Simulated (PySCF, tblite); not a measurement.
# C4H3N2Se radical: geometry, infrared bands and EPR parameters

Aim: predict the infrared bands and EPR parameters of C4H3N2Se radical (`[N]=Cc1ncc[se]1`).

Computed with tblite 0.8.0 and PySCF 2.14.0, with density-fitted response routines of our own, on a single molecule in the gas phase. Atoms are numbered from 0 throughout.

## (1) The molecule as given

10 atoms, charge 0, multiplicity 2; geometry from: force field or distance geometry start.

Bonds of the start (Å): N0–C1 1.29, C1–C2 1.50, C2–N3 1.26, N3–C4 1.29, C4–C5 1.37, C5–Se6 2.01, Se6–C2 1.94, C1–H7 1.07, C4–H8 1.13, C5–H9 1.10.

## (2) Relaxing the molecule with GFN2-xTB

What the job is given:

```
{"job": {"kind": "relax", "xc": "GFN2-xTB", "basis": "xTB"}, "charge": 0, "multiplicity": 2}
N     -2.894700     0.662400     1.024200
C     -2.261900     0.120300     0.037800
C     -0.768400     0.193400     0.023400
N      0.018200    -0.789200    -0.094800
C      1.306100    -0.776200    -0.107000
C      1.959800     0.422000    -0.026900
Se     0.423100     1.716800     0.122000
H     -2.740600    -0.403300    -0.759200
H      1.921500    -1.718700    -0.210500
H      3.045800     0.577200    -0.031500
```

Launch:

```
> OMP_NUM_THREADS=1 python probes_run.py task.json out
```

The driver reads the jobs from task.json and runs them one after another.

Standard output:

```text
step      E/eV     max force
  0    -515.40321    4.847
  1    -515.79200    5.159
  2    -516.02309    1.643
  3    -516.15262    1.148
  4    -516.27641    0.813
  5    -516.31543    0.526
  6    -516.36089    0.505
  7    -516.37533    0.479
  8    -516.40543    0.286
  9    -516.41026    0.269
 10    -516.41764    0.276
 11    -516.42176    0.214
 12    -516.42568    0.213
 13    -516.42884    0.209
 14    -516.43339    0.248
 15    -516.44009    0.307
 16    -516.44910    0.417
 17    -516.45805    0.439
 18    -516.46612    0.309
 19    -516.47470    0.322
 20    -516.48272    0.393
 21    -516.48320    0.821
 22    -516.49351    0.203
 23    -516.49713    0.156
 24    -516.50518    0.208
 25    -516.50857    0.243
 26    -516.51498    0.246
 27    -516.52186    0.244
 28    -516.53140    0.278
 29    -516.54013    0.329
 30    -516.54239    0.602
 31    -516.54996    0.222
 32    -516.55287    0.185
 33    -516.55854    0.238
 34    -516.56027    0.224
 35    -516.56329    0.086
 36    -516.56382    0.066
 37    -516.56422    0.058
 38    -516.56463    0.069
 39    -516.56497    0.078
 40    -516.56515    0.068
 41    -516.56530    0.061
 42    -516.56550    0.057
 43    -516.56581    0.069
 44    -516.56617    0.060
 45    -516.56642    0.046
 46    -516.56657    0.041
 47    -516.56665    0.028
 48    -516.56671    0.016
 49    -516.56674    0.012
 50    -516.56678    0.017
 51    -516.56680    0.023
 52    -516.56682    0.026
 53    -516.56684    0.022
 54    -516.56686    0.014
 55    -516.56687    0.008
```

Step by step: (not every step is listed)

| step | energy from step 0 (eV) | largest force (eV/Å) |
| --- | --- | --- |
| 0 | 0.0000 | 4.8470 |
| 1 | -0.3888 | 5.1587 |
| 2 | -0.6199 | 1.6432 |
| 3 | -0.7494 | 1.1481 |
| 4 | -0.8732 | 0.8128 |
| 5 | -0.9122 | 0.5257 |
| 6 | -0.9577 | 0.5054 |
| 7 | -0.9721 | 0.4785 |
| 8 | -1.0022 | 0.2859 |
| 12 | -1.0225 | 0.2128 |
| 16 | -1.0459 | 0.4173 |
| 20 | -1.0795 | 0.3927 |
| 24 | -1.1020 | 0.2078 |
| 28 | -1.1282 | 0.2783 |
| 32 | -1.1497 | 0.1848 |
| 36 | -1.1606 | 0.0664 |
| 40 | -1.1619 | 0.0677 |
| 44 | -1.1630 | 0.0596 |
| 48 | -1.1635 | 0.0164 |
| 50 | -1.1636 | 0.0167 |
| 51 | -1.1636 | 0.0228 |
| 52 | -1.1636 | 0.0257 |
| 53 | -1.1636 | 0.0217 |
| 54 | -1.1637 | 0.0136 |
| 55 | -1.1637 | 0.0081 |

Distances of close pairs at the start and the end, largest changes first:

| bond | before (Å) | after (Å) | change (Å) |
| --- | --- | --- | --- |
| C5–Se6 | 2.015 | 1.851 | -0.164 |
| N0–C1 | 1.291 | 1.225 | -0.066 |
| N3–C4 | 1.288 | 1.344 | +0.056 |
| C4–H8 | 1.130 | 1.077 | -0.054 |
| C1–C2 | 1.495 | 1.459 | -0.036 |
| C2–Se6 | 1.937 | 1.901 | -0.036 |
| C1–H7 | 1.067 | 1.099 | +0.032 |
| C5–H9 | 1.097 | 1.074 | -0.023 |

The end geometry stands in the next job.

## (3) Harmonic vibrations with GFN2-xTB

What the job is given:

```
{"job": {"kind": "ir", "xc": "GFN2-xTB", "basis": "xTB"}, "charge": 0, "multiplicity": 2}
N     -2.772316     1.190136     0.392658
C     -2.131891     0.189298     0.092891
C     -0.677049     0.092388     0.036881
N     -0.027005    -0.969802    -0.284362
C      1.307397    -0.809103    -0.262649
C      1.781543     0.422472     0.087185
Se     0.401879     1.600401     0.454152
H     -2.613241    -0.761767    -0.172803
H      1.923528    -1.654240    -0.518013
H      2.816037     0.704873     0.151535
```

Standard output:

```text
mode    cm-1     km/mol
  1      97.0     10.90
  2     133.8     10.51
  3     233.9     13.38
  4     368.2      5.09
  5     408.1      3.06
  6     505.0     13.69
  7     518.8      1.47
  8     553.0      9.86
  9     653.5     38.94
 10     746.8     10.62
 11     797.4      6.91
 12     810.0      0.60
 13     830.3      3.85
 14    1021.9     54.29
 15    1046.6     11.62
 16    1101.1     36.26
 17    1170.0     11.24
 18    1298.0     15.66
 19    1397.3     20.09
 20    1503.5    118.14
 21    1768.2     21.87
 22    2806.1      1.51
 23    3112.6      4.75
 24    3129.7      8.35
```

Which atoms move in the most intense modes:

| cm⁻¹ | km/mol | atoms |
| --- | --- | --- |
| 505 | 13.7 | C1 39 %, C2 21 %, Se6 12 % |
| 654 | 38.9 | C5 45 %, C1 16 %, C4 12 %, N3 10 % |
| 1022 | 54.3 | C2 31 %, C1 23 %, H8 16 %, N3 13 % |
| 1101 | 36.3 | H7 76 %, C2 13 % |
| 1298 | 15.7 | C4 39 %, N3 26 %, C5 17 % |
| 1397 | 20.1 | C4 48 %, C5 27 %, N3 10 %, C2 10 % |
| 1504 | 118.1 | C2 48 %, N3 32 % |
| 1768 | 21.9 | C1 52 %, N0 46 % |

## (4) g tensor and hyperfine couplings: B3LYP/def2-TZVP-core+pcH-1

The job, as its differences from that of step 3:

```diff
@@ -1,2 +1,2 @@
-{"job": {"kind": "ir", "xc": "GFN2-xTB", "basis": "xTB"}, "charge": 0, "multiplicity": 2}
+{"job": {"kind": "epr", "basis": "pcH-1"}, "charge": 0, "multiplicity": 2}
 N     -2.772316     1.190136     0.392658
```

With the program's defaults for keys left out, this is: UKS B3LYP, def2-TZVP-core on Se, pcH-1 on C H N, non-relativistic, mean-field spin-orbit, GIAO.

Standard output:

```text
UKS, coarse grid
  cycle   1  E = -2665.18552920  |g| = 1.48e+00
  cycle   2  E = -2665.06210111  |g| = 8.56e-01
  cycle   3  E = -2665.04362968  |g| = 7.13e-01
  cycle   4  E = -2665.25591362  |g| = 1.53e-01
  cycle   5  E = -2665.26537284  |g| = 4.47e-02
  cycle   6  E = -2665.26594633  |g| = 2.92e-02
  cycle   7  E = -2665.26631341  |g| = 6.77e-03
  cycle   8  E = -2665.26634036  |g| = 2.66e-03
  cycle   9  E = -2665.26634987  |g| = 1.75e-03
  cycle  10  E = -2665.26635394  |g| = 1.07e-03
  cycle  11  E = -2665.26635613  |g| = 6.14e-04
UKS, final grid
  cycle   1  E = -2665.26636243  |g| = 9.54e-04
  cycle   2  E = -2665.26636113  |g| = 1.91e-03
  cycle   3  E = -2665.26636310  |g| = 2.12e-04
  cycle   4  E = -2665.26636315  |g| = 1.50e-04
  cycle   5  E = -2665.26636322  |g| = 1.27e-04
  cycle   6  E = -2665.26636324  |g| = 3.44e-05
  cycle   7  E = -2665.26636324  |g| = 2.39e-05
E = -2665.26636324 Eh   <S^2> = 0.7618 (exact 0.7500)
g shifts (ppm)      1          2          3
  rmc          -212       -212       -212
  gc             -3         -2         48
  oz_so       -1694       3286       3796
  total       -1908       3071       3632
hyperfine (MHz)  atom isotope    a_iso     a_fc   dipolar eigenvalues
    0   14N      22.94      22.81    -47.19    -35.09     82.28
    1   13C     -64.10     -64.15    -17.94      0.45     17.49
    2   13C     153.06     153.16    -10.14     -2.82     12.95
    3   14N       0.12       0.15     -2.58      0.55      2.03
    4   13C       6.76       6.78     -1.19      0.32      0.87
    5   13C      -2.32      -2.24     -4.45      1.99      2.46
    6  77Se      -0.77      -1.08    -13.85      1.33     12.53
    7    1H     248.64     248.62     -6.27     -2.89      9.16
    8    1H       4.16       4.16     -0.86     -0.47      1.33
    9    1H       1.14       1.16     -0.57     -0.36      0.93
```

Wall time 2.7 min (1 thread of Arm Neoverse V2, shared host); peak memory 1.1 GiB.

Principal g values 2.00041, 2.00539, 2.00595; g(iso) = 2.00392, against 2.00232 for a free electron.

Hyperfine couplings, nucleus by nucleus at this fixed geometry (no averaging over rotations):

| nuclei | isotope | a(iso) (MHz) | a(iso) (G, at g = 2.0023) | largest dipolar term (MHz) |
| --- | --- | --- | --- | --- |
| H7 | 1H | 248.6 | 88.7 | 9.2 |
| C2 | 13C | 153.1 | 54.6 | 13.0 |
| C1 | 13C | -64.1 | -22.9 | -17.9 |
| N0 | 14N | 22.9 | 8.2 | 82.3 |
| C4 | 13C | 6.8 | 2.4 | -1.2 |
| H8 | 1H | 4.2 | 1.5 | 1.3 |
| C5 | 13C | -2.3 | -0.8 | -4.4 |
| H9 | 1H | 1.1 | 0.4 | 0.9 |
| Se6 | 77Se | -0.8 | -0.3 | -13.9 |
| N3 | 14N | 0.1 | 0.0 | -2.6 |

Mulliken spin populations:

| atom | value (e) |
| --- | --- |
| N0 | 0.97 |
| C1 | -0.16 |
| C2 | 0.10 |
| N3 | -0.02 |
| C4 | 0.01 |
| C5 | -0.02 |
| Se6 | 0.01 |
| H7 | 0.12 |
| H8 | 0.00 |
| H9 | 0.00 |

In first order the couplings over 0.8 MHz of 1H, 14N give 24 distinct lines over 107.0 G.

The fields below are evaluated on a grid from the run's orbitals.

ELF in a plane through or near 10 of the atoms.

Ten even steps from '0' (0.00) to '9' (1.00):
```
0000000000000000000000000000
0000000000001210000000000000
0000000000135664200000000000
0000000000267887400000000000
0000000000367677610144310000
0000168621333535500689863000
0000599985633644402799985200
0000799994773236402712996300
0000599976264487554842885200
0000146654640253293476553100
0000000048643563193254100000
0000000153758476446998200000
0000006899378647207999700000
0000039999736898405999810000
0000039999403898501999400000
0000004896001575200010000000
0000000010000110000000000000
0000000000000000000000000000
0000000000000000000000000000
0000000000000000000000000000
```
The map spans 11.0 Å across and 8.6 Å up, centred on the molecule. Atoms in the plane (x, y in Å): N0 (2.9, 0.9), C1 (2.1, 0.0), C2 (0.7, 0.0), N3 (-0.1, -1.0), C4 (-1.4, -0.7), C5 (-1.7, 0.6), Se6 (-0.2, 1.7), H7 (2.5, -1.1), H8 (-2.1, -1.5), H9 (-2.7, 1.0).

log10 of the density (e/Å³) in the same plane.

Values, 10 rows by 14 columns:
```
-4.0 -4.0 -4.0 -4.0 -4.0 -3.3 -2.9 -2.9 -3.2 -4.0 -4.0 -4.0 -4.0 -4.0
-4.0 -4.0 -4.0 -3.8 -3.0 -2.1 -1.5 -1.5 -2.0 -3.0 -3.5 -3.7 -4.0 -4.0
-4.0 -4.0 -3.3 -2.4 -2.0 -1.1 -0.3 -0.2 -1.0 -2.0 -1.7 -1.8 -2.7 -4.0
-4.0 -3.4 -2.1 -0.7 -0.4 -0.2  0.8  1.0 -0.6 -1.0  0.1 -0.1 -1.5 -2.9
-4.0 -3.3 -1.9 -0.3  0.2  0.6 -0.3  0.0 -0.1 -0.1  0.6  0.1 -1.4 -2.8
-4.0 -3.8 -2.6 -1.4 -0.4  0.3 -0.2  0.3  0.3  0.5  0.1 -1.0 -2.1 -3.4
-4.0 -4.0 -2.9 -1.3 -0.1  0.4  0.4  0.8 -0.5 -0.5  0.1 -1.2 -2.8 -4.0
-4.0 -4.0 -3.2 -1.5 -0.5 -0.8 -0.8 -0.5 -1.2 -1.6 -1.4 -2.1 -3.3 -4.0
-4.0 -4.0 -4.0 -3.0 -2.5 -2.6 -2.4 -2.3 -2.7 -3.3 -3.2 -3.6 -4.0 -4.0
-4.0 -4.0 -4.0 -4.0 -4.0 -4.0 -4.0 -4.0 -4.0 -4.0 -4.0 -4.0 -4.0 -4.0
```
The map spans 11.0 Å across and 8.6 Å up, centred on the molecule. Atoms in the plane (x, y in Å): N0 (2.9, 0.9), C1 (2.1, 0.0), C2 (0.7, 0.0), N3 (-0.1, -1.0), C4 (-1.4, -0.7), C5 (-1.7, 0.6), Se6 (-0.2, 1.7), H7 (2.5, -1.1), H8 (-2.1, -1.5), H9 (-2.7, 1.0).

On the surface of density 0.002 e/bohr³ the electrostatic potential runs from -1.43 V near N0 to 1.43 V near H9.

The spin density lies nearest to N0 71 %; H7 8 %; C1 7 % (beta excess); C2 7 %.

## (5) Results

| quantity | value |
| --- | --- |
| strongest single infrared mode (GFN2-xTB) | 1504 cm⁻¹, 118 km/mol |
| zero-point energy (GFN2-xTB) | 37.2 kcal/mol |
| g(iso) (B3LYP) | 2.00392 |
| ⟨S²⟩ | 0.762 (exact 0.75) |
| largest a(iso) | 1H on H7, 248.6 MHz |
| surface potential, least and greatest | -1.43 V and 1.43 V |

In words: The optimisation took 55 steps and gained 1.164 eV; among the close pairs (by a distance rule), C5–Se6 changed most, from 2.015 to 1.851 Å. No mode is imaginary among the 24: a minimum at this level. The strongest single mode, at 1504 cm⁻¹, moves mainly C2 and N3. GFN2-xTB is a fitted tight-binding method: band positions and strengths are rough. Its intensities can rank the bands wrongly. N0 carries the largest spin population, 0.97 e. The isotropic g lies 1.6 ppt above the free-electron value. The hyperfine terms hold no scalar relativity, which the heavier nuclei need.
